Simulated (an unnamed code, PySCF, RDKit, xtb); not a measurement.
# C2H9FSi4: ranking a sample of isomers, part 2 of 3

A sample of isomers of C2H9FSi4 is drawn. Aim: find which of them has the lowest free energy at 298.15 K, then its properties. The sample is small against all isomers, and the most stable one of this formula need not be in it.

xtb, the unnamed code and PySCF; isolated molecules. The steps go on from the part before.

## (6) The relaxed candidates

```csv
label,spin,r2SCAN-D4/def2-SVP (kcal/mol),"B3LYP/def2-SVP, relaxed (kcal/mol)",time
c398a,singlet,0.0,0.0,3.6 min
c781c,singlet,4.8,3.3,4.8 min
c378a,singlet,10.5,7.1,1.8 min
c511a,singlet,9.8,7.8,91 s
```

c398a: Bond lengths: C1–C2 1.341 Å, C2–Si4 1.868 Å, F3–Si4 1.642 Å, Si4–Si5 2.382 Å, Si5–Si6 2.380 Å, Si4–Si7 2.382 Å, Si6–Si7 2.380 Å, C1–H8 1.095 Å, C1–H9 1.096 Å, C2–H10 1.099 Å, Si5–H11 1.493 Å, Si5–H12 1.495 Å, Si6–H13 1.495 Å, Si6–H14 1.491 Å, Si7–H15 1.495 Å, Si7–H16 1.493 Å. Some angles: C1–C2–Si4 122.8°, C2–Si4–F3 106.8°, C2–Si4–Si5 112.7°, C2–Si4–Si7 112.7°, F3–Si4–Si5 117.7°, F3–Si4–Si7 117.7°, Si5–Si4–Si7 88.5°, Si4–Si5–Si6 86.5°, Si5–Si6–Si7 88.6°, Si4–Si7–Si6 86.5°.

c781c: Bond lengths: C1–C2 1.342 Å, C2–Si4 1.878 Å, Si4–Si5 2.392 Å, Si5–Si6 2.382 Å, F3–Si7 1.650 Å, Si4–Si7 2.385 Å, Si6–Si7 2.380 Å, C1–H8 1.096 Å, C1–H9 1.095 Å, C2–H10 1.099 Å, Si4–H11 1.498 Å, Si5–H12 1.495 Å, Si5–H13 1.494 Å, Si6–H14 1.493 Å, Si6–H15 1.497 Å, Si7–H16 1.494 Å. Some angles: C1–C2–Si4 123.6°, C2–Si4–Si5 118.9°, C2–Si4–Si7 117.5°, Si5–Si4–Si7 87.8°, Si4–Si5–Si6 89.2°, Si5–Si6–Si7 88.1°, F3–Si7–Si4 109.0°, F3–Si7–Si6 111.3°, Si4–Si7–Si6 89.5°, C1–C2–H10 118.5°.

c378a: Bond lengths: C1–C2 1.367 Å, C1–Si4 1.889 Å, F3–Si4 1.637 Å, C1–Si5 1.881 Å, C2–Si6 1.912 Å, Si4–Si6 2.346 Å, Si6–Si7 2.357 Å, Si4–H8 1.491 Å, Si5–H9 1.494 Å, Si5–H10 1.493 Å, Si5–H11 1.493 Å, C2–H12 1.101 Å, Si6–H13 1.498 Å, Si7–H14 1.492 Å, Si7–H15 1.493 Å, Si7–H16 1.494 Å. Some angles: C1–C2–Si6 108.0°, C2–C1–Si4 101.4°, C2–C1–Si5 125.5°, Si4–C1–Si5 133.0°, C1–Si4–F3 116.0°, C1–Si4–Si6 77.4°, F3–Si4–Si6 120.3°, C2–Si6–Si4 72.5°, C2–Si6–Si7 113.7°, Si4–Si6–Si7 117.5°.

c511a: Bond lengths: C1–C2 1.366 Å, C1–Si4 1.890 Å, F3–Si4 1.636 Å, C1–Si5 1.882 Å, C2–Si6 1.914 Å, Si4–Si6 2.350 Å, Si6–Si7 2.361 Å, Si4–H8 1.492 Å, Si5–H9 1.493 Å, Si5–H10 1.492 Å, Si5–H11 1.494 Å, C2–H12 1.101 Å, Si6–H13 1.496 Å, Si7–H14 1.493 Å, Si7–H15 1.494 Å, Si7–H16 1.494 Å. Some angles: C1–C2–Si6 108.1°, C2–C1–Si4 101.7°, C2–C1–Si5 125.5°, Si4–C1–Si5 132.8°, C1–Si4–F3 115.4°, C1–Si4–Si6 77.4°, F3–Si4–Si6 120.3°, C2–Si6–Si4 72.6°, C2–Si6–Si7 117.0°, Si4–Si6–Si7 123.5°.

## (7) Vibrations and thermal terms

The lowest few in one piece go on as finalists. In this search the thermal terms come from GFN2-xTB at its own nearest minimum. The first, c398a:

Input file start.xyz:

```xyz
16
c398a
C     -1.498549     1.467677     2.704433
C     -0.451010     1.294398     1.884607
F     -0.747067    -1.496563     2.177449
Si     0.196648    -0.392775     1.411474
Si     0.501547    -0.636336    -0.938293
Si     2.719848     0.150972    -0.584290
Si     2.556554    -0.580270     1.675048
H     -2.031611     0.616410     3.141468
H     -1.867579     2.464017     2.972787
H      0.049183     2.181728     1.472241
H     -0.392571     0.101764    -1.878489
H      0.545576    -2.081888    -1.317903
H      2.780887     1.642540    -0.664164
H      3.802996    -0.438535    -1.423240
H      2.965875    -2.015863     1.759940
H      3.243510     0.200927     2.745590
```

The run is started by

```bash
$ xtb start.xyz --gfn 2 --ohess tight
```

What it wrote (excerpt; [...] marks lines left out):

```text
[...]
         ::                     SUMMARY                     ::
         :::::::::::::::::::::::::::::::::::::::::::::::::::::
         :: total energy             -20.469079669636 Eh    ::
         :: gradient norm              0.000088129276 Eh/a0 ::
         :: HOMO-LUMO gap              2.589584226445 eV    ::
         ::.................................................::
         :: SCC energy               -20.669272050544 Eh    ::
         :: -> isotropic ES            0.038749459369 Eh    ::
         :: -> anisotropic ES         -0.001106019929 Eh    ::
         :: -> anisotropic XC          0.010814220219 Eh    ::
         :: -> dispersion             -0.014126571958 Eh    ::
         :: repulsion energy           0.200192380908 Eh    ::
         :: add. restraining           0.000000000000 Eh    ::
         :: total charge               0.000000000000 e     ::
         :::::::::::::::::::::::::::::::::::::::::::::::::::::
[...]
          | TOTAL ENERGY              -20.469079669647 Eh   |
          | TOTAL ENTHALPY            -20.362648432420 Eh   |
          | TOTAL FREE ENERGY         -20.414532941765 Eh   |
          | GRADIENT NORM               0.000088087073 Eh/α |
[...]
```

## (8) Zero-point energy and free-energy terms

As xtb prints them, at 298.15 K, with its own treatment of low modes:

```csv
label,SMILES,spin,lowest mode (cm⁻¹),zero-point (kcal/mol),G − E (kcal/mol)
c398a,C=C[Si]1(F)[SiH2][SiH2][SiH2]1,singlet,40,58.2,34.2
c781c,C=C[Si@@H]1[SiH2][SiH2][Si@@H]1F,singlet,23,58.1,34.2
c378a,F[Si@@H]1C([SiH3])=C[Si@@H]1[SiH3],singlet,20,55.2,30.6
c511a,F[Si@@H]1C([SiH3])=C[Si@H]1[SiH3],singlet,21,55.3,30.6
```

## (9) Last filter: a higher level

Each finalist gets a single point at CCSD(T)/def2-SVP + MP2/def2-TZVPP - MP2/def2-SVP.

c398a, CCSD(T)/def2-SVP:

Input file input.yaml:

```yaml
crystal:
  periodic: [false, false, false]
  atoms:
    - {symbol: C, position_ang: [-1.498549, 1.467677, 2.704433]}
    - {symbol: C, position_ang: [-0.451010, 1.294398, 1.884607]}
    - {symbol: F, position_ang: [-0.747067, -1.496563, 2.177449]}
    - {symbol: Si, position_ang: [0.196648, -0.392775, 1.411474]}
    - {symbol: Si, position_ang: [0.501547, -0.636336, -0.938293]}
    - {symbol: Si, position_ang: [2.719848, 0.150972, -0.584290]}
    - {symbol: Si, position_ang: [2.556554, -0.580270, 1.675048]}
    - {symbol: H, position_ang: [-2.031611, 0.616410, 3.141468]}
    - {symbol: H, position_ang: [-1.867579, 2.464017, 2.972787]}
    - {symbol: H, position_ang: [0.049183, 2.181728, 1.472241]}
    - {symbol: H, position_ang: [-0.392571, 0.101764, -1.878489]}
    - {symbol: H, position_ang: [0.545576, -2.081888, -1.317903]}
    - {symbol: H, position_ang: [2.780887, 1.642540, -0.664164]}
    - {symbol: H, position_ang: [3.802996, -0.438535, -1.423240]}
    - {symbol: H, position_ang: [2.965875, -2.015863, 1.759940]}
    - {symbol: H, position_ang: [3.243510, 0.200927, 2.745590]}
basis:
  gaussian: {orbitals: def2-SVP}
correlation: {method: ccsd_t, frozen_orbitals: {F: 1, Si: 5, H: 0, C: 1}}
```

The run is started by

```bash
$ dft run input.yaml --threads 2 --pin off --max-ram 5220MiB --events-out events.jsonl --progress --plain --runs-dir runs
```

What it wrote (excerpt; [...] marks lines left out):

```text
Warning: RAYON_NUM_THREADS=2 ignored (pool sized by the plan → 2); use --threads N
Functional definition: HF
  name "HF"
[...]
1554 factors; integrals over basis functions are off by at most 1.3e-3 eV
[...]
mean field -36345.28605142 eV, -1335.6646266701 hartree, gradient 7.2e-7 eV, S^2 0.000000; 0 other end points of the search recorded, 0 dependent functions left out; unrestricted orbitals would lower it
23 core orbitals not correlated: weight in the atoms' cores, before any rotation towards them, 1.000 or more for the frozen orbitals, at most 0.000 for the correlated occupied ones
reference -36345.28605142 eV, -1335.6646266701 hartree; 20, 20 occupied and 116, 116 virtual orbitals, 1554 factors
second order -22.64590204 eV of doubles, -0.00000000 eV of singles
cycle   1  -24.12633321 eV  change    -1.5e0 eV  update   1.3e-1
[...]
cycle   9  -25.05947542 eV  change   -2.6e-5 eV  update   3.2e-5
perturbative correction -0.81867563 eV, -0.0300857745 hartree
Total energy: -36371.16420247 eV, -1336.6156311804 hartree
```

Run time: 51 s. Hardware: 2 threads of Intel Xeon at 2.70GHz, shared host; peak memory 1.3 GiB.

## (10) c398a at MP2/def2-TZVPP

input.yaml: that of step 9 with these lines changed.

```diff
@@ -20,3 +20,3 @@
 basis:
-  gaussian: {orbitals: def2-SVP}
-correlation: {method: ccsd_t, frozen_orbitals: {F: 1, Si: 5, H: 0, C: 1}}
+  gaussian: {orbitals: def2-TZVPP}
+correlation: {method: mp2, frozen_orbitals: {F: 1, Si: 5, H: 0, C: 1}}
```

The run is started by

```bash
$ dft run input.yaml --threads 2 --pin off --max-ram 5220MiB --events-out events.jsonl --progress --plain --runs-dir runs
```

What it wrote (excerpt; [...] marks lines left out):

```text
Warning: RAYON_NUM_THREADS=2 ignored (pool sized by the plan → 2); use --threads N
[... 2 set-up lines as earlier in the session ...]
[...]
2253 factors; integrals over basis functions are off by at most 1.0e-3 eV
[...]
mean field -36362.35471033 eV, -1336.2918883153 hartree, gradient 1.5e-6 eV, S^2 0.000000; 0 other end points of the search recorded, 0 dependent functions left out
23 core orbitals not correlated: weight in the atoms' cores, before any rotation towards them, 1.000 or more for the frozen orbitals, at most 0.000 for the correlated occupied ones
reference -36362.35471033 eV, -1336.2918883153 hartree; 20, 20 occupied and 344, 344 virtual orbitals, 2253 factors
second order -28.60781969 eV of doubles, -0.00000000 eV of singles
Total energy: -36390.96253002 eV, -1337.3432062979 hartree
```

Run time: 26 s. Hardware: 2 threads of Intel Xeon at 2.70GHz, shared host; peak memory 1.5 GiB.

## (11) c781c at CCSD(T)/def2-SVP

Input file input.yaml:

```yaml
crystal:
  periodic: [false, false, false]
  atoms:
    - {symbol: C, position_ang: [-2.722830, 0.789063, 1.193238]}
    - {symbol: C, position_ang: [-2.260025, 0.976534, -0.052251]}
    - {symbol: F, position_ang: [0.233068, -0.646686, 2.411491]}
    - {symbol: Si, position_ang: [-0.521082, 0.521728, -0.594937]}
    - {symbol: Si, position_ang: [-0.133473, -1.638057, -1.547787]}
    - {symbol: Si, position_ang: [1.872404, -1.805213, -0.273606]}
    - {symbol: Si, position_ang: [1.048943, -0.049627, 1.107149]}
    - {symbol: H, position_ang: [-3.751419, 1.046558, 1.471396]}
    - {symbol: H, position_ang: [-2.096069, 0.368270, 1.987094]}
    - {symbol: H, position_ang: [-2.939830, 1.397473, -0.806068]}
    - {symbol: H, position_ang: [0.055344, 1.563296, -1.504682]}
    - {symbol: H, position_ang: [-1.145641, -2.624351, -1.059076]}
    - {symbol: H, position_ang: [-0.014282, -1.754044, -3.032271]}
    - {symbol: H, position_ang: [2.215943, -3.113290, 0.358212]}
    - {symbol: H, position_ang: [3.045915, -1.311001, -1.060942]}
    - {symbol: H, position_ang: [2.000143, 0.975376, 1.632190]}
basis:
  gaussian:
    orbitals: def2-SVP
correlation:
  method: ccsd_t
  frozen_orbitals: {F: 1, Si: 5, H: 0, C: 1}
```

The run is started by

```bash
$ dft run input.yaml --threads 2 --pin off --max-ram 5220MiB --events-out events.jsonl --progress --plain --runs-dir runs
```

What it wrote (excerpt; [...] marks lines left out):

```text
Warning: RAYON_NUM_THREADS=2 ignored (pool sized by the plan → 2); use --threads N
[... 2 set-up lines as earlier in the session ...]
[...]
1557 factors; integrals over basis functions are off by at most 1.2e-3 eV
[...]
mean field -36345.16053532 eV, -1335.6600140383 hartree, gradient 1.8e-6 eV, S^2 0.000000; 0 other end points of the search recorded, 0 dependent functions left out; unrestricted orbitals would lower it
23 core orbitals not correlated: weight in the atoms' cores, before any rotation towards them, 1.000 or more for the frozen orbitals, at most 0.000 for the correlated occupied ones
reference -36345.16053532 eV, -1335.6600140383 hartree; 20, 20 occupied and 116, 116 virtual orbitals, 1557 factors
second order -22.60455907 eV of doubles, -0.00000000 eV of singles
cycle   1  -24.10070239 eV  change    -1.5e0 eV  update   1.3e-1
[...]
cycle   9  -25.03505223 eV  change   -3.0e-5 eV  update   3.5e-5
perturbative correction -0.81472193 eV, -0.0299404787 hartree
Total energy: -36371.01030948 eV, -1336.6099757172 hartree
```

Wall time 47 s (2 threads of Intel Xeon at 2.70GHz, shared host); peak memory 1.3 GiB.

For c398a, c781c the log finds that unrestricted Hartree-Fock orbitals lie lower, a sign to watch the closed-shell reference there.

## (12) Free energies and the winner

Energies in kcal/mol from c398a; G adds the thermal terms to the CCSD(T)/def2-SVP + MP2/def2-TZVPP - MP2/def2-SVP energy. The columns left of the relaxed level are at the tight-binding geometries.

```csv
label,SMILES,spin,GFN2-xTB,HF/STO-3G,r2SCAN-D4/def2-SVP,B3LYP/def2-SVP,HF/def2-SVP,MP2/def2-SVP,CCSD(T)/def2-SVP + MP2/def2-TZVPP - MP2/def2-SVP,G,share at equilibrium,T1
c398a,C=C[Si]1(F)[SiH2][SiH2][SiH2]1,singlet,0.0,0.0,0.0,0.0,0.0,0.0,0.0,0.0,96.4 %,0.014
c378a,F[Si@@H]1C([SiH3])=C[Si@@H]1[SiH3],singlet,-14.9,11.9,10.5,7.1,2.7,3.8,5.8,2.2,2.5 %,0.014
c511a,F[Si@@H]1C([SiH3])=C[Si@H]1[SiH3],singlet,-14.2,10.7,9.8,7.8,3.3,4.8,6.4,2.8,0.9 %,0.014
c781c,C=C[Si@@H]1[SiH2][SiH2][Si@@H]1F,singlet,-1.6,5.6,4.8,3.3,2.9,3.8,3.7,3.7,0.2 %,0.014
```

Lowest found: c398a, `C=C[Si]1(F)[SiH2][SiH2][SiH2]1`, a singlet. Bond lengths: C1–C2 1.341 Å, C2–Si4 1.868 Å, F3–Si4 1.642 Å, Si4–Si5 2.382 Å, Si5–Si6 2.380 Å, Si4–Si7 2.382 Å, Si6–Si7 2.380 Å, C1–H8 1.095 Å, C1–H9 1.096 Å, C2–H10 1.099 Å, Si5–H11 1.493 Å, Si5–H12 1.495 Å, Si6–H13 1.495 Å, Si6–H14 1.491 Å, Si7–H15 1.495 Å, Si7–H16 1.493 Å. Some angles: C1–C2–Si4 122.8°, C2–Si4–F3 106.8°, C2–Si4–Si5 112.7°, C2–Si4–Si7 112.7°, F3–Si4–Si5 117.7°, F3–Si4–Si7 117.7°, Si5–Si4–Si7 88.5°, Si4–Si5–Si6 86.5°, Si5–Si6–Si7 88.6°, Si4–Si7–Si6 86.5°.

```xyz
16

C    -1.4985    1.4677    2.7044
C    -0.4510    1.2944    1.8846
F    -0.7471   -1.4966    2.1774
Si    0.1966   -0.3928    1.4115
Si    0.5015   -0.6363   -0.9383
Si    2.7198    0.1510   -0.5843
Si    2.5566   -0.5803    1.6750
H    -2.0316    0.6164    3.1415
H    -1.8676    2.4640    2.9728
H     0.0492    2.1817    1.4722
H    -0.3926    0.1018   -1.8785
H     0.5456   -2.0819   -1.3179
H     2.7809    1.6425   -0.6642
H     3.8030   -0.4385   -1.4232
H     2.9659   -2.0159    1.7599
H     3.2435    0.2009    2.7456
```

## (13) Density, orbitals and dipole (PBE0/def2-SVPD)

Input file input.yaml:

```yaml
crystal:
  periodic: [false, false, false]
  atoms:
    - {symbol: C, position_ang: [-1.498549, 1.467677, 2.704433]}
    - {symbol: C, position_ang: [-0.451010, 1.294398, 1.884607]}
    - {symbol: F, position_ang: [-0.747067, -1.496563, 2.177449]}
    - {symbol: Si, position_ang: [0.196648, -0.392775, 1.411474]}
    - {symbol: Si, position_ang: [0.501547, -0.636336, -0.938293]}
    - {symbol: Si, position_ang: [2.719848, 0.150972, -0.584290]}
    - {symbol: Si, position_ang: [2.556554, -0.580270, 1.675048]}
    - {symbol: H, position_ang: [-2.031611, 0.616410, 3.141468]}
    - {symbol: H, position_ang: [-1.867579, 2.464017, 2.972787]}
    - {symbol: H, position_ang: [0.049183, 2.181728, 1.472241]}
    - {symbol: H, position_ang: [-0.392571, 0.101764, -1.878489]}
    - {symbol: H, position_ang: [0.545576, -2.081888, -1.317903]}
    - {symbol: H, position_ang: [2.780887, 1.642540, -0.664164]}
    - {symbol: H, position_ang: [3.802996, -0.438535, -1.423240]}
    - {symbol: H, position_ang: [2.965875, -2.015863, 1.759940]}
    - {symbol: H, position_ang: [3.243510, 0.200927, 2.745590]}
basis:
  gaussian: {orbitals: def2-SVPD}
hamiltonian: {xc: {name: PBE0}}
output: {forces: true, orbitals: {seedname: orbitals}}
```

The run is started by

```bash
$ dft run input.yaml --threads 2 --pin off --max-ram 5220MiB --events-out events.jsonl --progress --plain --runs-dir runs
```

What it wrote (excerpt; [...] marks lines left out):

```text
Warning: RAYON_NUM_THREADS=2 ignored (pool sized by the plan → 2); use --threads N
Functional definition: PBE0
  name "PBE0"
[...]
2257 factors; integrals over basis functions are off by at most 1.0e-3 eV
[...]
mean field -36417.35958675 eV, -1338.3132802401 hartree, gradient 1.8e-5 eV, S^2 0.000000; 0 other end points of the search recorded, 0 dependent functions left out
[...]
Atom 11 at     0.545576    -2.081888    -1.317903 Å, force     0.010653    -0.027969     0.011072 eV/Å
Atom 12 at     2.780887     1.642540    -0.664164 Å, force    -0.009209     0.027186     0.006434 eV/Å
Atom 13 at     3.802996    -0.438535    -1.423240 Å, force     0.018595    -0.022089    -0.014374 eV/Å
Atom 14 at     2.965875    -2.015863     1.759940 Å, force    -0.007683    -0.028417    -0.012183 eV/Å
Atom 15 at     3.243510     0.200927     2.745590 Å, force     0.002184     0.022186     0.017814 eV/Å
Dipole moment:     0.103282     0.300859    -0.087934 e Å
```

Run time: 14 s. Hardware: 2 threads of Intel Xeon at 2.70GHz, shared host; peak memory 0.93 GiB.

## (14) Electronic excitations (TD-PBE0/def2-SVPD)

An in-house driver calls PySCF's response routines at TD-PBE0/def2-SVPD; it has no typed input.

What it wrote:

```text
coarse grid: 15336 points
cycle   1  E = -1338.0898525133  dE =  2.161e-01  |g| = 5.293e-01  |ddm| = 5.409e+00
cycle   2  E = -1338.0155477985  dE =  7.430e-02  |g| = 8.494e-01  |ddm| = 1.494e+00
cycle   3  E = -1338.1463480882  dE = -1.308e-01  |g| = 7.197e-02  |ddm| = 9.013e-01
cycle   4  E = -1338.1472233244  dE = -8.752e-04  |g| = 3.652e-02  |ddm| = 1.547e-01
cycle   5  E = -1338.1475504014  dE = -3.271e-04  |g| = 1.116e-02  |ddm| = 5.376e-02
cycle   6  E = -1338.1475838323  dE = -3.343e-05  |g| = 2.684e-03  |ddm| = 2.128e-02
cycle   7  E = -1338.1475857485  dE = -1.916e-06  |g| = 6.602e-04  |ddm| = 5.954e-03
final grid: 130072 points
cycle   8  E = -1338.3133684878  dE = -1.409e-05  |g| = 4.763e-03  |ddm| = 7.212e-02
cycle   9  E = -1338.3133652567  dE =  3.231e-06  |g| = 5.812e-03  |ddm| = 1.386e-02
cycle  10  E = -1338.3133751447  dE = -9.888e-06  |g| = 3.609e-04  |ddm| = 7.658e-03
cycle  11  E = -1338.3133751757  dE = -3.109e-08  |g| = 1.283e-04  |ddm| = 8.519e-04
cycle  12  E = -1338.3133751790  dE = -3.288e-09  |g| = 4.864e-05  |ddm| = 2.450e-04
cycle  13  E = -1338.3133751797  dE = -7.037e-10  |g| = 1.381e-05  |ddm| = 1.059e-04
converged SCF energy = -1338.3133751797

Static polarisability (au): isotropic 146.331, principal 119.254 143.693 176.046

Singlet excitations
state   eV       nm        f      main configurations
  1   4.3242    286.7   0.00005   H->L 0.98
  2   5.2099    238.0   0.00162   H-1->L 0.96
  3   5.3695    230.9   0.05359   H-2->L 0.87, H->L+1 0.10
  4   5.4709    226.6   0.24684   H->L+1 0.84, H-2->L 0.11
  5   5.5913    221.7   0.06528   H->L+2 0.83
  6   5.8255    212.8   0.01752   H-2->L+1 0.66, H->L+3 0.20
  7   5.9170    209.5   0.00794   H->L+3 0.64, H-2->L+1 0.20, H-1->L+2 0.11
  8   6.1102    202.9   0.04898   H-1->L+1 0.95

Triplet excitations (Tamm-Dancoff, eV): 3.9325 3.9849 4.6564
```

The roots found:

```csv
excited state,energy (eV),strength
1,4.324,0.0001
2,5.210,0.0016
3,5.370,0.0536
4,5.471,0.2468
5,5.591,0.0653
6,5.825,0.0175
7,5.917,0.0079
8,6.110,0.0490
```

## (15) NMR shieldings (GIAO PBE0/pcSseg-1)

An in-house driver calls PySCF's response routines at GIAO PBE0/pcSseg-1; it has no typed input.

What it wrote:

```text
coarse grid: 15336 points
cycle   1  E = -1338.6271718220  dE =  2.576e-01  |g| = 5.802e-01  |ddm| = 3.780e+00
cycle   2  E = -1338.5484072383  dE =  7.876e-02  |g| = 9.201e-01  |ddm| = 1.272e+00
cycle   3  E = -1338.6892237651  dE = -1.408e-01  |g| = 7.669e-02  |ddm| = 8.502e-01
cycle   4  E = -1338.6901695187  dE = -9.458e-04  |g| = 3.699e-02  |ddm| = 9.706e-02
cycle   5  E = -1338.6904817096  dE = -3.122e-04  |g| = 1.207e-02  |ddm| = 4.002e-02
cycle   6  E = -1338.6905165544  dE = -3.484e-05  |g| = 3.569e-03  |ddm| = 1.322e-02
cycle   7  E = -1338.6905198583  dE = -3.304e-06  |g| = 5.821e-04  |ddm| = 3.985e-03
final grid: 130072 points
cycle   8  E = -1338.7339705350  dE = -1.773e-05  |g| = 5.130e-03  |ddm| = 1.644e-02
cycle   9  E = -1338.7339682253  dE =  2.310e-06  |g| = 5.661e-03  |ddm| = 1.069e-02
cycle  10  E = -1338.7339771530  dE = -8.928e-06  |g| = 4.835e-04  |ddm| = 6.148e-03
cycle  11  E = -1338.7339771934  dE = -4.037e-08  |g| = 1.841e-04  |ddm| = 7.063e-04
cycle  12  E = -1338.7339772017  dE = -8.298e-09  |g| = 4.965e-05  |ddm| = 2.365e-04
cycle  13  E = -1338.7339772023  dE = -5.450e-10  |g| = 2.092e-05  |ddm| = 6.484e-05
converged SCF energy = -1338.7339772023

GIAO shielding tensors (ppm)
atom      isotropic    diamagn.    paramagn.     s11        s22        s33       span
  0 C       38.996     251.515    -212.519    -91.037     36.670    171.355    262.392
  1 C       43.156     264.313    -221.157    -72.460     43.660    158.268    230.728
  2 F      365.241     470.073    -104.832    317.809    373.527    404.385     86.576
  3 Si     313.411     878.175    -564.765    256.545    291.622    392.065    135.520
  4 Si     435.158     881.104    -445.946    367.909    460.206    477.358    109.449
  5 Si     478.507     881.238    -402.731    450.354    477.049    508.119     57.766
  6 Si     435.168     881.518    -446.350    367.931    460.211    477.363    109.432
  7 H       24.785      29.801      -5.016     20.795     23.585     29.976      9.181
  8 H       24.772      27.432      -2.661     21.215     24.218     28.882      7.667
  9 H       25.169      32.624      -7.454     22.381     24.596     28.531      6.151
 10 H       27.194      29.874      -2.680     23.346     24.575     33.661     10.315
 11 H       27.068      30.021      -2.953     24.594     24.665     31.944      7.349
 12 H       27.871      30.081      -2.210     24.415     25.630     33.568      9.153
 13 H       27.678      29.106      -1.429     24.259     24.398     34.376     10.116
 14 H       27.068      29.879      -2.812     24.594     24.665     31.944      7.349
 15 H       27.194      29.030      -1.836     23.346     24.575     33.661     10.315
```

Isotropic shieldings (absolute, not shifts):

```csv
atoms,shielding (ppm)
C1,39.0
C2,43.2
F3,365.2
Si4,313.4
Si5,435.2
Si6,478.5
Si7,435.2
H8,24.79
H9,24.77
H10,25.17
H11,27.19
H12,27.07
H13,27.87
H14,27.68
H15,27.07
H16,27.19
```

## (16) The cation at the same geometry (PBE0/def2-SVPD)

input.yaml: that of step 13 with these lines changed.

```diff
@@ -20,4 +20,9 @@
 basis:
-  gaussian: {orbitals: def2-SVPD}
-hamiltonian: {xc: {name: PBE0}}
-output: {forces: true, orbitals: {seedname: orbitals}}
+  gaussian:
+    orbitals: def2-SVPD
+total_charge: 1
+magnetization:
+  spin_polarized: true
+  initial_magnetization: 1
+hamiltonian:
+  xc: pbe0
```

The run is started by

```bash
$ dft run input.yaml --threads 2 --pin off --max-ram 5220MiB --events-out events.jsonl --progress --plain --runs-dir runs
```

What it wrote (excerpt; [...] marks lines left out):

```text
Warning: RAYON_NUM_THREADS=2 ignored (pool sized by the plan → 2); use --threads N
[... 2 set-up lines as earlier in the session ...]
[...]
2079 factors; their error is unknown
[...]
mean field -36408.70853215 eV, -1337.9953598477 hartree, gradient 2.9e-5 eV, S^2 0.762125; 2 other end points of the search recorded, 0 dependent functions left out
reference -36408.70858080 eV, -1337.9953616352 hartree; 43, 42 occupied and 188, 189 virtual orbitals, 2079 factors
Total energy: -36408.70858080 eV, -1337.9953616352 hartree
```

Wall time 26 s (2 threads of Intel Xeon at 2.70GHz, shared host); peak memory 1.2 GiB.

Difference from the parent: 8.65 eV.

(Continued in part 3 of 3.)
